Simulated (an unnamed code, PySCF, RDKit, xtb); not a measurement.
# C2H6AlLiO: a search for the lowest isomer, part 2 of 3

Task: start from the formula C2H6AlLiO, draw up candidate structures, narrow them down in stages, and characterise the one that lies lowest at 298.15 K.

xtb, the unnamed code and PySCF; isolated molecules. Earlier steps stand in the parts before.

### Step 6. Relaxing the best candidates

3 candidates are relaxed at B3LYP-D3(BJ)/def2-SVP (chosen among the lowest in one piece). The first, c661a:

File input.yaml:

```yaml
crystal:
  periodic: [false, false, false]
  atoms:
    - {symbol: C, position_ang: [-2.144469, -0.029274, 1.959355]}
    - {symbol: C, position_ang: [0.856726, 0.008389, 0.318945]}
    - {symbol: Al, position_ang: [-1.153348, 0.065521, 0.208808]}
    - {symbol: Li, position_ang: [-2.692149, 0.380677, -2.619662]}
    - {symbol: O, position_ang: [-1.941067, 0.221849, -1.229388]}
    - {symbol: H, position_ang: [-2.523570, 0.950631, 2.261867]}
    - {symbol: H, position_ang: [-3.013548, -0.692687, 1.917466]}
    - {symbol: H, position_ang: [-1.504471, -0.380877, 2.771362]}
    - {symbol: H, position_ang: [1.298264, 0.995397, 0.155297]}
    - {symbol: H, position_ang: [1.201135, -0.330657, 1.297992]}
    - {symbol: H, position_ang: [1.300358, -0.652444, -0.430869]}
basis:
  gaussian: {orbitals: def2-SVP}
hamiltonian: {xc: {name: B3LYP}, dispersion: d3bj}
scf: {lower_state_search: "off"}
relax: {f_tol: 0.003}
```

On the command line:

```
$ dft run input.yaml --threads 2 --pin off --max-ram 4350MiB --events-out events.jsonl --progress --plain --runs-dir runs
```

The program printed:

```text
Warning: RAYON_NUM_THREADS=2 ignored (pool sized by the plan → 2); use --threads N
The last accepted step is kept in runs//last_step.txt (removed where the run ends without a failure and the disk answers)
Functional definition: B3LYP
  name "B3LYP"
  parameter a0 = 0.2
  parameter ax = 0.72
  parameter ac = 0.81
  exchange = (1 - a0 - ax)*slater_x + ax*b88_x + a0*exact_x
  correlation = (1 - ac)*vwn_rpa_c + ac*lyp_c
these checks for a lower state are left out or cut short: stability, starts, cluster_reference, orbital_swaps, neighbouring_geometries, increment
1099 factors; integrals over basis functions are off by at most 4.5e-4 eV
mean field evaluation 1: about -10999.2298 eV, gradient 9.6e1 eV
mean field evaluation 2: about -10901.9890 eV, gradient 1.8e2 eV
mean field evaluation 4: about -11018.3776 eV, gradient 1.3e1 eV
mean field evaluation 8: about -11018.9109 eV, gradient 1.0e-1 eV
mean field evaluation 16: about -11018.9109 eV, gradient 1.0e-5 eV
mean field -11018.91094167 eV, -404.9375082204 hartree, gradient 3.4e-6 eV, S^2 0.000000; 0 other end points of the search recorded, 0 dependent functions left out
the calculation of the forces begins
reference -11018.91124395 eV, -404.9375193289 hartree; 21, 21 occupied and 78, 78 virtual orbitals, 1099 factors
relax step   1: F+E_penalty+E_count = -11019.24312639 eV  Δ(F+E_penalty+E_count) = +0.000e0 eV  max|allowed force component| = 1.612e0 eV/Å  Δτ_max = 0.0000 Å  (16 SCF iters, accepted)
these checks for a lower state are left out or cut short: stability, starts, cluster_reference, orbital_swaps, neighbouring_geometries, increment
1099 factors; integrals over basis functions are off by at most 4.5e-4 eV
mean field -11018.96243753 eV, -404.9394006584 hartree, gradient 1.0e-6 eV, S^2 0.000000; 0 other end points of the search recorded, 0 dependent functions left out
the calculation of the forces begins
reference -11018.96274041 eV, -404.9394117888 hartree; 21, 21 occupied and 78, 78 virtual orbitals, 1099 factors
relax step   2: F+E_penalty+E_count = -11019.29581435 eV  Δ(F+E_penalty+E_count) = -5.269e-2 eV  max|allowed force component| = 8.040e-1 eV/Å  Δτ_max = 0.0281 Å  (20 SCF iters, accepted)
these checks for a lower state are left out or cut short: stability, starts, cluster_reference, orbital_swaps, neighbouring_geometries, increment
1099 factors; integrals over basis functions are off by at most 4.5e-4 eV
mean field evaluation 32: about -11018.9761 eV, gradient 7.6e-7 eV
mean field -11018.97606996 eV, -404.9399016409 hartree, gradient 9.7e-7 eV, S^2 0.000000; 0 other end points of the search recorded, 0 dependent functions left out
the calculation of the forces begins
reference -11018.97637329 eV, -404.9399127880 hartree; 21, 21 occupied and 78, 78 virtual orbitals, 1099 factors
relax step   3: F+E_penalty+E_count = -11019.30923411 eV  Δ(F+E_penalty+E_count) = -1.342e-2 eV  max|allowed force component| = 3.676e-2 eV/Å  Δτ_max = 0.0349 Å  (20 SCF iters, accepted)
[... from here on, the SCF cycles and remarks between the steps are left out ...]
relax step   4: F+E_penalty+E_count = -11019.30959783 eV  Δ(F+E_penalty+E_count) = -3.637e-4 eV  max|allowed force component| = 2.626e-2 eV/Å  Δτ_max = 0.0128 Å  (20 SCF iters, accepted)
relax step   5: F+E_penalty+E_count = -11019.30982901 eV  Δ(F+E_penalty+E_count) = -2.312e-4 eV  max|allowed force component| = 2.398e-2 eV/Å  Δτ_max = 0.0127 Å  (13 SCF iters, accepted)
relax step   6: F+E_penalty+E_count = -11019.31019742 eV  Δ(F+E_penalty+E_count) = -3.684e-4 eV  max|allowed force component| = 1.179e-1 eV/Å  Δτ_max = 0.1050 Å  (19 SCF iters, accepted)
relax step   7: F+E_penalty+E_count = -11019.31108177 eV  Δ(F+E_penalty+E_count) = -8.843e-4 eV  max|allowed force component| = 3.858e-2 eV/Å  Δτ_max = 0.0150 Å  (20 SCF iters, accepted)
relax step   8: F+E_penalty+E_count = -11019.31195439 eV  Δ(F+E_penalty+E_count) = -8.726e-4 eV  max|allowed force component| = 5.407e-3 eV/Å  Δτ_max = 0.0418 Å  (19 SCF iters, accepted)
relax step   9: F+E_penalty+E_count = -11019.30470926 eV  Δ(F+E_penalty+E_count) = +7.245e-3 eV  max|allowed force component| = 3.893e-1 eV/Å  Δτ_max = 0.1808 Å  (17 SCF iters, rejected (line search))
relax step  10: F+E_penalty+E_count = -11019.31185400 eV  Δ(F+E_penalty+E_count) = +1.004e-4 eV  max|allowed force component| = 3.360e-2 eV/Å  Δτ_max = 0.0043 Å  (13 SCF iters, rejected (line search))
relax step  11: F+E_penalty+E_count = -11019.31200081 eV  Δ(F+E_penalty+E_count) = -4.642e-5 eV  max|allowed force component| = 3.251e-3 eV/Å  Δτ_max = 0.0021 Å  (11 SCF iters, accepted)
relax step  12: F+E_penalty+E_count = -11019.31316918 eV  Δ(F+E_penalty+E_count) = -1.168e-3 eV  max|allowed force component| = 3.767e-2 eV/Å  Δτ_max = 0.0724 Å  (19 SCF iters, accepted)
relax step  13: F+E_penalty+E_count = -11019.30573549 eV  Δ(F+E_penalty+E_count) = +7.434e-3 eV  max|allowed force component| = 3.675e-1 eV/Å  Δτ_max = 0.1464 Å  (18 SCF iters, rejected (line search))
relax step  14: F+E_penalty+E_count = -11019.31062189 eV  Δ(F+E_penalty+E_count) = +2.547e-3 eV  max|allowed force component| = 2.088e-1 eV/Å  Δτ_max = 0.0423 Å  (20 SCF iters, rejected (line search))
relax step  15: F+E_penalty+E_count = -11019.31372842 eV  Δ(F+E_penalty+E_count) = -5.592e-4 eV  max|allowed force component| = 1.264e-2 eV/Å  Δτ_max = 0.0212 Å  (20 SCF iters, accepted)
relax step  16: F+E_penalty+E_count = -11019.31486863 eV  Δ(F+E_penalty+E_count) = -1.140e-3 eV  max|allowed force component| = 5.291e-2 eV/Å  Δτ_max = 0.0734 Å  (19 SCF iters, accepted)
relax step  17: F+E_penalty+E_count = -11019.31403063 eV  Δ(F+E_penalty+E_count) = +8.380e-4 eV  max|allowed force component| = 1.528e-1 eV/Å  Δτ_max = 0.0822 Å  (19 SCF iters, rejected (line search))
relax step  18: F+E_penalty+E_count = -11019.31572764 eV  Δ(F+E_penalty+E_count) = -8.590e-4 eV  max|allowed force component| = 2.807e-2 eV/Å  Δτ_max = 0.0402 Å  (19 SCF iters, accepted)
relax step  19: F+E_penalty+E_count = -11019.31640497 eV  Δ(F+E_penalty+E_count) = -6.773e-4 eV  max|allowed force component| = 5.763e-2 eV/Å  Δτ_max = 0.0555 Å  (19 SCF iters, accepted)
relax step  20: F+E_penalty+E_count = -11019.31661983 eV  Δ(F+E_penalty+E_count) = -2.149e-4 eV  max|allowed force component| = 9.077e-2 eV/Å  Δτ_max = 0.0581 Å  (18 SCF iters, accepted)
relax step  21: F+E_penalty+E_count = -11019.31734197 eV  Δ(F+E_penalty+E_count) = -7.221e-4 eV  max|allowed force component| = 7.138e-2 eV/Å  Δτ_max = 0.0232 Å  (20 SCF iters, accepted)
relax step  22: F+E_penalty+E_count = -11019.31791297 eV  Δ(F+E_penalty+E_count) = -5.710e-4 eV  max|allowed force component| = 2.695e-2 eV/Å  Δτ_max = 0.0148 Å  (20 SCF iters, accepted)
relax step  23: F+E_penalty+E_count = -11019.31842935 eV  Δ(F+E_penalty+E_count) = -5.164e-4 eV  max|allowed force component| = 2.115e-2 eV/Å  Δτ_max = 0.0427 Å  (19 SCF iters, accepted)
relax step  24: F+E_penalty+E_count = -11019.31771653 eV  Δ(F+E_penalty+E_count) = +7.128e-4 eV  max|allowed force component| = 1.228e-1 eV/Å  Δτ_max = 0.1005 Å  (19 SCF iters, rejected (line search))
relax step  25: F+E_penalty+E_count = -11019.31717595 eV  Δ(F+E_penalty+E_count) = +1.253e-3 eV  max|allowed force component| = 1.651e-1 eV/Å  Δτ_max = 0.0178 Å  (20 SCF iters, rejected (line search))
relax step  26: F+E_penalty+E_count = -11019.31855561 eV  Δ(F+E_penalty+E_count) = -1.263e-4 eV  max|allowed force component| = 5.268e-3 eV/Å  Δτ_max = 0.0086 Å  (13 SCF iters, accepted)
relax step  27: F+E_penalty+E_count = -11019.31894285 eV  Δ(F+E_penalty+E_count) = -3.872e-4 eV  max|allowed force component| = 1.613e-2 eV/Å  Δτ_max = 0.0485 Å  (19 SCF iters, accepted)
relax step  28: F+E_penalty+E_count = -11019.31792624 eV  Δ(F+E_penalty+E_count) = +1.017e-3 eV  max|allowed force component| = 1.063e-1 eV/Å  Δτ_max = 0.0821 Å  (19 SCF iters, rejected (line search))
relax step  29: F+E_penalty+E_count = -11019.31912881 eV  Δ(F+E_penalty+E_count) = -1.860e-4 eV  max|allowed force component| = 1.352e-2 eV/Å  Δτ_max = 0.0269 Å  (19 SCF iters, accepted)
relax step  30: F+E_penalty+E_count = -11019.31921510 eV  Δ(F+E_penalty+E_count) = -8.628e-5 eV  max|allowed force component| = 3.762e-2 eV/Å  Δτ_max = 0.0526 Å  (19 SCF iters, accepted)
relax step  31: F+E_penalty+E_count = -11019.31931473 eV  Δ(F+E_penalty+E_count) = -9.963e-5 eV  max|allowed force component| = 2.049e-2 eV/Å  Δτ_max = 0.0066 Å  (13 SCF iters, accepted)
relax step  32: F+E_penalty+E_count = -11019.31939249 eV  Δ(F+E_penalty+E_count) = -7.776e-5 eV  max|allowed force component| = 6.155e-4 eV/Å  Δτ_max = 0.0057 Å  (13 SCF iters, accepted)
relax step  33: F+E_penalty+E_count = -11019.31942813 eV  Δ(F+E_penalty+E_count) = -3.563e-5 eV  max|allowed force component| = 2.598e-3 eV/Å  Δτ_max = 0.0155 Å  (19 SCF iters, accepted)
relax step  34: F+E_penalty+E_count = -11019.31944572 eV  Δ(F+E_penalty+E_count) = -1.759e-5 eV  max|allowed force component| = 1.303e-2 eV/Å  Δτ_max = 0.0315 Å  (19 SCF iters, accepted)
relax step  35: F+E_penalty+E_count = -11019.31946021 eV  Δ(F+E_penalty+E_count) = -1.449e-5 eV  max|allowed force component| = 4.092e-3 eV/Å  Δτ_max = 0.0046 Å  (13 SCF iters, accepted)
relax step  36: F+E_penalty+E_count = -11019.31946355 eV  Δ(F+E_penalty+E_count) = -3.337e-6 eV  max|allowed force component| = 1.028e-3 eV/Å  Δτ_max = 0.0034 Å  (12 SCF iters, accepted)
these checks for a lower state are left out or cut short: stability, starts, cluster_reference, orbital_swaps, neighbouring_geometries, increment
1099 factors; integrals over basis functions are off by at most 4.7e-4 eV
mean field -11018.98576719 eV, -404.9402580075 hartree, gradient 2.8e-6 eV, S^2 0.000000; 0 other end points of the search recorded, 0 dependent functions left out
the calculation of the forces begins
reference -11018.98607042 eV, -404.9402691510 hartree; 21, 21 occupied and 78, 78 virtual orbitals, 1099 factors
relax step  37: F+E_penalty+E_count = -11019.31946473 eV  Δ(F+E_penalty+E_count) = -1.174e-6 eV  max|allowed force component| = 6.385e-4 eV/Å  Δτ_max = 0.0042 Å  (12 SCF iters, accepted)
Total energy: -11019.31976795 eV, -404.9525323091 hartree
Atom 0 at    -2.119289     0.065373     1.940790 Å, force     0.000137     0.000232    -0.000426 eV/Å
Atom 1 at     0.827361     0.104599     0.332672 Å, force    -0.000084     0.000222    -0.000066 eV/Å
Atom 2 at    -1.143690     0.022945     0.223179 Å, force    -0.000604    -0.000134    -0.000639 eV/Å
Atom 3 at    -2.719305    -0.173284    -2.668823 Å, force     0.000091     0.000150     0.000178 eV/Å
Atom 4 at    -1.949454    -0.077026    -1.255721 Å, force     0.000304    -0.000239     0.000511 eV/Å
Atom 5 at    -1.870413     0.974520     2.518452 Å, force     0.000114     0.000170     0.000122 eV/Å
Atom 6 at    -3.214727     0.036514     1.818638 Å, force    -0.000253    -0.000017     0.000103 eV/Å
Atom 7 at    -1.832158    -0.788792     2.581407 Å, force     0.000189    -0.000270     0.000055 eV/Å
Atom 8 at     1.158726     1.038624     0.822861 Å, force     0.000014     0.000138     0.000147 eV/Å
Atom 9 at     1.227439    -0.720270     0.950460 Å, force    -0.000084    -0.000238     0.000157 eV/Å
Atom 10 at     1.319370     0.053321    -0.652743 Å, force     0.000175    -0.000014    -0.000141 eV/Å
Dipole moment:    -0.599906    -0.074905    -1.101179 e Å
Checks for a lower state left out: stability, starts, cluster_reference, orbital_swaps, neighbouring_geometries, increment
```

It took 80 s on 2 threads of Arm Neoverse V1, shared host.

Energy change by step (eV): 0.0000, -0.0527, -0.0661, -0.0665, -0.0667, -0.0671, -0.0680, -0.0688, -0.0616, -0.0687, -0.0689, -0.0700, -0.0626, -0.0675, -0.0706, -0.0717, -0.0709, -0.0726, -0.0733, -0.0735, -0.0742, -0.0748, -0.0753, -0.0746, -0.0741, -0.0754, -0.0758, -0.0748, -0.0760, -0.0761.

After the run. Bond lengths: C1–Al3 1.976 Å, C2–Al3 1.976 Å, Al3–O5 1.687 Å, Li4–O5 1.612 Å, C1–H6 1.106 Å, C1–H7 1.103 Å, C1–H8 1.106 Å, C2–H9 1.106 Å, C2–H10 1.106 Å, C2–H11 1.103 Å. Some angles: C1–Al3–C2 116.3°, C1–Al3–O5 121.8°, C2–Al3–O5 121.8°, Al3–O5–Li4 180.0°, Al3–C1–H6 111.1°, Al3–C1–H7 113.2°, Al3–C1–H8 111.0°, Al3–C2–H9 111.0°, Al3–C2–H10 111.2°, Al3–C2–H11 113.2°.

### Step 7. The relaxed candidates

```tsv
label	spin	r2SCAN-D4/def2-SVP (kcal/mol)	B3LYP-D3(BJ)/def2-SVP, relaxed (kcal/mol)	time	note
c661a	singlet	0.0	0.0	80 s	
c939a	singlet	13.7	11.3	44 s	
c618c	singlet	25.2	20.6	45 s	rearranged to [Li]1[CH2][CH][AlH2][OH]1 ‡
```

‡ marks the bonded skeleton alone, with all bonds drawn single: no Lewis structure was assigned that passes a check against the bond lengths.

c661a: Bond lengths: C1–Al3 1.976 Å, C2–Al3 1.976 Å, Al3–O5 1.687 Å, Li4–O5 1.612 Å, C1–H6 1.106 Å, C1–H7 1.103 Å, C1–H8 1.106 Å, C2–H9 1.106 Å, C2–H10 1.106 Å, C2–H11 1.103 Å. Some angles: C1–Al3–C2 116.3°, C1–Al3–O5 121.8°, C2–Al3–O5 121.8°, Al3–O5–Li4 180.0°, Al3–C1–H6 111.1°, Al3–C1–H7 113.2°, Al3–C1–H8 111.0°, Al3–C2–H9 111.0°, Al3–C2–H10 111.2°, Al3–C2–H11 113.2°.

c939a: Bond lengths: C1–C2 1.535 Å, C1–Al3 1.978 Å, Al3–O5 1.684 Å, Li4–O5 1.614 Å, Al3–H6 1.601 Å, C1–H7 1.108 Å, C1–H8 1.108 Å, C2–H9 1.105 Å, C2–H10 1.103 Å, C2–H11 1.103 Å. Some angles: C2–C1–Al3 117.0°, C1–Al3–O5 122.7°, Al3–O5–Li4 179.6°, C1–C2–H9 113.0°, C1–C2–H10 111.5°, C1–C2–H11 111.5°, C2–C1–H7 110.2°, C2–C1–H8 110.2°, Al3–C1–H7 107.3°, Al3–C1–H8 107.3°.

c618c: Bond lengths: C1–C2 1.353 Å, C1–Al3 2.065 Å, Al3–O5 1.865 Å, Li4–O5 1.729 Å, C1–H6 1.103 Å, O5–H7 0.962 Å, C2–H8 1.105 Å, C2–H9 1.099 Å, Al3–H10 1.602 Å, Al3–H11 1.603 Å. Some angles: C2–C1–Al3 127.2°, C1–Al3–O5 93.8°, Al3–O5–Li4 96.7°, C1–C2–H8 121.4°, C1–C2–H9 124.2°, C2–C1–H6 113.8°, Al3–C1–H6 118.9°, C1–Al3–H10 110.6°, C1–Al3–H11 111.6°, O5–Al3–H10 110.4°.

### Step 8. Vibrations and thermal terms

The lowest few in one piece go on as finalists. Harmonic vibrations at B3LYP-D3(BJ)/def2-SVP test each finalist and give the zero-point energy and the thermal terms. The first, c661a:

File input.yaml:

```yaml
crystal:
  periodic: [false, false, false]
  atoms:
    - {symbol: C, position_ang: [-2.119289, 0.065373, 1.940790]}
    - {symbol: C, position_ang: [0.827361, 0.104599, 0.332672]}
    - {symbol: Al, position_ang: [-1.143690, 0.022945, 0.223179]}
    - {symbol: Li, position_ang: [-2.719305, -0.173284, -2.668823]}
    - {symbol: O, position_ang: [-1.949454, -0.077026, -1.255721]}
    - {symbol: H, position_ang: [-1.870413, 0.974520, 2.518452]}
    - {symbol: H, position_ang: [-3.214727, 0.036514, 1.818638]}
    - {symbol: H, position_ang: [-1.832158, -0.788792, 2.581407]}
    - {symbol: H, position_ang: [1.158726, 1.038624, 0.822861]}
    - {symbol: H, position_ang: [1.227439, -0.720270, 0.950460]}
    - {symbol: H, position_ang: [1.319370, 0.053321, -0.652743]}
basis:
  gaussian: {orbitals: def2-SVP}
hamiltonian: {xc: {name: B3LYP}, dispersion: d3bj}
scf: {lower_state_search: off}
phonons: {}
```

On the command line:

```
$ dft run input.yaml --threads 2 --pin off --max-ram 4350MiB --events-out events.jsonl --progress --plain --runs-dir runs
```

The program printed, shortened:

```text
Warning: RAYON_NUM_THREADS=2 ignored (pool sized by the plan → 2); use --threads N
[... 2 set-up lines as earlier in the session ...]
[...]
1097 factors; integrals over basis functions are off by at most 4.6e-4 eV
[...]
mean field -11018.98576649 eV, -404.9402579818 hartree, gradient 6.8e-6 eV, S^2 0.000000; 0 other end points of the search recorded, 0 dependent functions left out
[...]
reference -11018.98606958 eV, -404.9402691199 hartree; 21, 21 occupied and 78, 78 virtual orbitals, 1097 factors
[...]
WARN: phonons: modes at or below zero, which the zero-point energy, F, S and C_V leave out: 1, the lowest at -5.12 cm⁻¹. A minimum has none, and a first-order saddle one
[...]
Atom 9 at     1.227439    -0.720270     0.950460 Å, force    -0.000092    -0.000229     0.000160 eV/Å
Atom 10 at     1.319370     0.053321    -0.652743 Å, force     0.000162    -0.000008    -0.000117 eV/Å
Dipole moment:    -0.599906    -0.074904    -1.101180 e Å
Vibrations: -5.12 45.47 91.84 114.25 165.58 226.62 254.13 520.32 556.48 584.72 673.45 684.49 690.18 785.79 1086.76 1203.49 1203.97 1427.20 1427.65 1432.81 1439.40 3001.56 3004.30 3073.82 3075.64 3103.35 3103.59 cm⁻¹, zero-point energy 2.044307 eV
Checks for a lower state left out: stability, starts, cluster_reference, orbital_swaps, neighbouring_geometries, increment
```

Run time: 1.9 min. Hardware: 2 threads of Arm Neoverse V1, shared host.

### Step 9. Thermal terms of the finalists

At 298.15 K and 1 atm, ideal gas, rigid rotor and harmonic oscillator:

```tsv
label	SMILES	spin	point group	lowest mode (cm⁻¹)	zero-point (kcal/mol)	G − E (kcal/mol)
c661a	[Li][O][Al]([CH3])[CH3]	singlet	C2v	5i	47.1	27.2
c939a	[Li][O][AlH][CH2]C	singlet	Cs	49	47.5	27.2
c618c	[Li]1[CH2][CH][AlH2][OH]1 ‡	singlet	C1	70	44.7	25.0
```

Chiral structures get −RT ln 2 for their mirror image.

‡ marks the bonded skeleton alone, with all bonds drawn single: no Lewis structure was assigned that passes a check against the bond lengths.

c661a keeps an imaginary mode, a small one that points to a nearly free motion; the harmonic terms are rough for it.

### Step 10. Energies at the top level

Each finalist gets a single point at CCSD(T)/def2-SVP + MP2/def2-TZVPP - MP2/def2-SVP.

c661a, CCSD(T)/def2-SVP:

input.yaml, as its differences from that of step 8:

```diff
@@ -16,4 +16,2 @@
   gaussian: {orbitals: def2-SVP}
-hamiltonian: {xc: {name: B3LYP}, dispersion: d3bj}
-scf: {lower_state_search: off}
-phonons: {}
+correlation: {method: ccsd_t, frozen_orbitals: {Al: 5, H: 0, Li: 0, C: 1, O: 1}}
```

On the command line:

```
$ dft run input.yaml --threads 2 --pin off --max-ram 4350MiB --events-out events.jsonl --progress --plain --runs-dir runs
```

The program printed, shortened:

```text
Warning: RAYON_NUM_THREADS=2 ignored (pool sized by the plan → 2); use --threads N
Functional definition: HF
  name "HF"
[...]
1021 factors; integrals over basis functions are off by at most 1.3e-3 eV
[...]
mean field -10976.07304661 eV, -403.3632446135 hartree, gradient 1.4e-6 eV, S^2 0.000000; 0 other end points of the search recorded, 0 dependent functions left out
8 core orbitals not correlated: weight in the atoms' cores, before any rotation towards them, 1.000 or more for the frozen orbitals, at most 0.000 for the correlated occupied ones
reference -10976.07304661 eV, -403.3632446135 hartree; 13, 13 occupied and 78, 78 virtual orbitals, 1021 factors
second order -15.16862685 eV of doubles, -0.00000000 eV of singles
cycle   1  -15.68313911 eV  change   -5.1e-1 eV  update   1.1e-1
[...]
cycle   9  -16.21401604 eV  change   -2.7e-5 eV  update   3.2e-5
perturbative correction -0.43041129 eV, -0.0158173233 hartree
Total energy: -10992.71747394 eV, -403.9749160359 hartree
```

Run time: 7.2 s. Hardware: 2 threads of Arm Neoverse V1, shared host.

### Step 11. c661a at MP2/def2-TZVPP

input.yaml, as its differences from that of step 10:

```diff
@@ -15,3 +15,6 @@
 basis:
-  gaussian: {orbitals: def2-SVP}
-correlation: {method: ccsd_t, frozen_orbitals: {Al: 5, H: 0, Li: 0, C: 1, O: 1}}
+  gaussian:
+    orbitals: def2-TZVPP
+correlation:
+  method: mp2
+  frozen_orbitals: {Al: 5, H: 0, Li: 0, C: 1, O: 1}
```

On the command line:

```
$ dft run input.yaml --threads 2 --pin off --max-ram 4350MiB --events-out events.jsonl --progress --plain --runs-dir runs
```

The program printed, shortened:

```text
Warning: RAYON_NUM_THREADS=2 ignored (pool sized by the plan → 2); use --threads N
[... 2 set-up lines as earlier in the session ...]
[...]
1424 factors; integrals over basis functions are off by at most 1.2e-3 eV
[...]
mean field -10983.44517828 eV, -403.6341654553 hartree, gradient 3.7e-6 eV, S^2 0.000000; 0 other end points of the search recorded, 0 dependent functions left out
8 core orbitals not correlated: weight in the atoms' cores, before any rotation towards them, 1.000 or more for the frozen orbitals, at most 0.000 for the correlated occupied ones
reference -10983.44517828 eV, -403.6341654553 hartree; 13, 13 occupied and 217, 217 virtual orbitals, 1424 factors
second order -19.75565361 eV of doubles, -0.00000000 eV of singles
Total energy: -11003.20083189 eV, -404.3601723347 hartree
```

It took 5.7 s on 2 threads of Arm Neoverse V1, shared host.

(Continued in part 3 of 3.)
